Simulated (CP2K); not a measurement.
**CH7BFNOSi (SMILES CBO[SiH](N)F) at GFN2-xTB**

Aim: energy and gradient of CH7BFNOSi. 

The calculation is run with CP2K 2026.2.

## Step 1: The system as given

The species is CH7BFNOSi (13 atoms), typed as a singlet with charge 0. SMILES: `CBO[SiH](N)F`. Geometry: a rough force-field guess.

Bond lengths: C1–B2 1.631 Å, B2–O3 1.484 Å, O3–Si4 1.808 Å, Si4–N5 1.753 Å, Si4–F6 1.721 Å, C1–H7 1.080 Å, C1–H8 1.150 Å, C1–H9 1.067 Å, B2–H10 1.204 Å, Si4–H11 1.465 Å, N5–H12 1.070 Å, N5–H13 1.069 Å. Some angles: C1–B2–O3 121.9°, B2–O3–Si4 103.2°, O3–Si4–N5 109.3°, O3–Si4–F6 104.8°, N5–Si4–F6 110.6°, C1–B2–H10 118.3°, O3–B2–H10 119.7°, B2–C1–H7 107.8°, B2–C1–H8 105.9°, B2–C1–H9 107.4°.

## Step 2: Energy and gradient at GFN2-xTB

Contents of calc.inp:

```
&GLOBAL
  PROJECT calc
  RUN_TYPE ENERGY_FORCE
  PRINT_LEVEL MEDIUM
&END GLOBAL

&FORCE_EVAL
  METHOD Quickstep
  &DFT
    # Quickstep
    &QS
      METHOD XTB
      EPS_DEFAULT 1.0E-10
      &XTB
        GFN_TYPE TBLITE
        &TBLITE
          METHOD GFN2
        &END TBLITE
        CHECK_ATOMIC_CHARGES F
      &END XTB
    &END QS
    &POISSON
      PERIODIC NONE
      POISSON_SOLVER ANALYTIC
    &END POISSON
    # self-consistent field
    &SCF
      SCF_GUESS ATOMIC
      EPS_SCF 1.0E-06
      MAX_SCF 56
      ADDED_MOS 4
      &DIAGONALIZATION
        ALGORITHM STANDARD
      &END DIAGONALIZATION
      &MIXING
        METHOD DIRECT_P_MIXING
        ALPHA 0.2
      &END MIXING
    &END SCF
    # extra output
    &PRINT
      &MOMENTS
        PERIODIC F
        REFERENCE COM
        MAX_MOMENT 1
      &END MOMENTS
      &MO ON
        ENERGIES T
        OCCUPATION_NUMBERS T
        NDIGITS 6
        &EACH
          QS_SCF 0
        &END EACH
        ADD_LAST NUMERIC
      &END MO
      &HIRSHFELD OFF
      &END HIRSHFELD
    &END PRINT
  &END DFT
  &SUBSYS
    &CELL
      ABC 19.3 22 19.7
      PERIODIC NONE
    &END CELL
    &COORD
      UNIT bohr
      C     -0.2118383    -3.8427581    -0.4739433
      B     -1.5437173    -1.7789882     1.3885708
      O     -2.6645138     0.5975314     0.4095037
      Si    -0.1099821     2.8470614     0.7131826
      N      2.1590121     2.2499079    -1.6255424
      F     -1.4987418     5.7502476     0.2452865
      H     -1.3194068    -5.5563617    -0.4004330
      H     -0.2876163    -2.9797202    -2.4677933
      H      1.6969741    -4.0659347     0.1381390
      H     -1.7149265    -2.2782538     3.6025739
      H      0.8532113     2.7527640     3.3060759
      H      3.4791748     3.7671690    -1.4171056
      H      1.2009210     2.4717618    -3.3905466
    &END COORD
    &TOPOLOGY
      &CENTER_COORDINATES
      &END CENTER_COORDINATES
    &END TOPOLOGY
  &END SUBSYS
  &PRINT
    &FORCES ON
    &END FORCES
  &END PRINT
&END FORCE_EVAL
```

Launch:

```sh
$ OMP_NUM_THREADS=1 cp2k.psmp calc.inp > calc.out
```

The program printed:

```text
CP2K| version string:                                       CP2K version 2026.2
 CP2K| Input file name                                                  calc.inp

 GLOBAL| Basis set file name                                           BASIS_SET
 GLOBAL| Potential file name                                           POTENTIAL
 GLOBAL| Coordinate file name                                      __STD_INPUT__
 GLOBAL| Method name                                                        CP2K
 GLOBAL| Project name                                                       calc
 GLOBAL| Run type                                                   ENERGY_FORCE
 GLOBAL| FFT library                                                       FFTW3
 GLOBAL| Diagonalization library                                       ScaLAPACK
 GLOBAL| Global print level                                               MEDIUM
 GLOBAL| Total number of message passing processes                             1
 GLOBAL| Number of threads for this process                                    1
 GLOBAL| CPU model name                                                  UNKNOWN

 CELL| Volume [angstrom^3]:                                          8364.620000
 CELL| Vector a [angstrom]:      19.300     0.000     0.000   |a| =    19.300000
 CELL| Vector b [angstrom]:       0.000    22.000     0.000   |b| =    22.000000
 CELL| Vector c [angstrom]:       0.000     0.000    19.700   |c| =    19.700000
 CELL| Angle (b,c), alpha [degree]:                                    90.000000
 CELL| Angle (a,c), beta  [degree]:                                    90.000000
 CELL| Angle (a,b), gamma [degree]:                                    90.000000
 CELL| Numerically orthorhombic:                                             YES
 CELL| Periodicity                                                          NONE

[... 38 lines left out ...]
 xTB| tblite SCC mixer min weight:                                     1.000E+00
[... 1 line left out ...]
 xTB| tblite SCC mixer weight factor:                                  1.000E-02
[... 201 lines left out ...]
  *** SCF run converged in    19 steps ***
[... 2 lines left out ...]
  Repulsive potential energy:                                   0.12163791697845
[... 1 line left out ...]
  Self-consistent dispersion energy:                           -0.00727299953878
[... 2 lines left out ...]
  Electronic entropic energy:                                  -0.00000000000000
[... 2 lines left out ...]
  Total energy:                                               -20.50769527248175
[... 12 lines left out ...]
 TB_DIPOLE| Dipole type                                             non-periodic
[... 1 line left out ...]
 TB_DIPOLE| Moment [a.u.]           1.21009712      -0.36758354      -0.08121879
[... 1 line left out ...]
 TB_DIPOLE| Derivative [a.u.]       0.00000000       0.00000000       0.00000000
[... 24 lines left out ...]
 MEMORY| Estimated peak process memory [MiB]                                 140

 -------------------------------------------------------------------------------
 ----                             MULTIGRID INFO                            ----
 -------------------------------------------------------------------------------
 total grid count     :          2970              cutoff [a.u.]            1.00

 -------------------------------------------------------------------------------
 -                                                                             -
 -                                T I M I N G                                  -
 -                                                                             -
 -------------------------------------------------------------------------------
 SUBROUTINE                       CALLS  ASD         SELF TIME        TOTAL TIME
                                MAXIMUM       AVERAGE  MAXIMUM  AVERAGE  MAXIMUM
 CP2K                                 1  1.0    0.003    0.003    0.061    0.061
 qs_forces                            1  2.0    0.000    0.000    0.053    0.053
 qs_energies                          1  3.0    0.000    0.000    0.049    0.049
 scf_env_do_scf                       1  4.0    0.000    0.000    0.044    0.044
 scf_env_do_scf_inner_loop           19  5.0    0.006    0.006    0.044    0.044
 qs_scf_new_mos                      19  6.0    0.000    0.000    0.027    0.027
 cp_dbcsr_plus_fm_fm_t               21  7.9    0.000    0.000    0.014    0.014
 calculate_dm_sparse                 20  7.0    0.000    0.000    0.014    0.014
 dbcsr_multiply_generic              21  8.9    0.001    0.001    0.010    0.010
 rebuild_ks_matrix                   20  6.8    0.000    0.000    0.010    0.010
 build_tblite_ks_matrix              20  7.8    0.010    0.010    0.010    0.010
 qs_ks_update_qs_env                 19  6.0    0.000    0.000    0.009    0.009
 copy_dbcsr_to_fm                    39  7.4    0.000    0.000    0.006    0.006
 dbcsr_complete_redistribute         81  9.2    0.004    0.004    0.006    0.006
 eigensolver                         20  7.0    0.001    0.001    0.005    0.005
 -------------------------------------------------------------------------------

 -------------------------------------------------------------------------------
```

Wall time 0.3 s (1 thread of Arm Neoverse V1, shared host).

## Step 3: Results

Level: GFN2-xTB.

```
                                 quantity         value
                             total energy  -20.50770 Eh
dipole moment (from atomic charges alone)        3.22 D
                              HOMO energy     -10.86 eV
                              LUMO energy      -6.65 eV
                            HOMO–LUMO gap       4.21 eV
                 largest force on an atom    4.461 eV/Å
```

What this shows: Mulliken charges run from -0.46 on O3 to +0.65 on Si4. The largest force is 4.46 eV/Å: the shape isn't a stationary point for this species at this level.
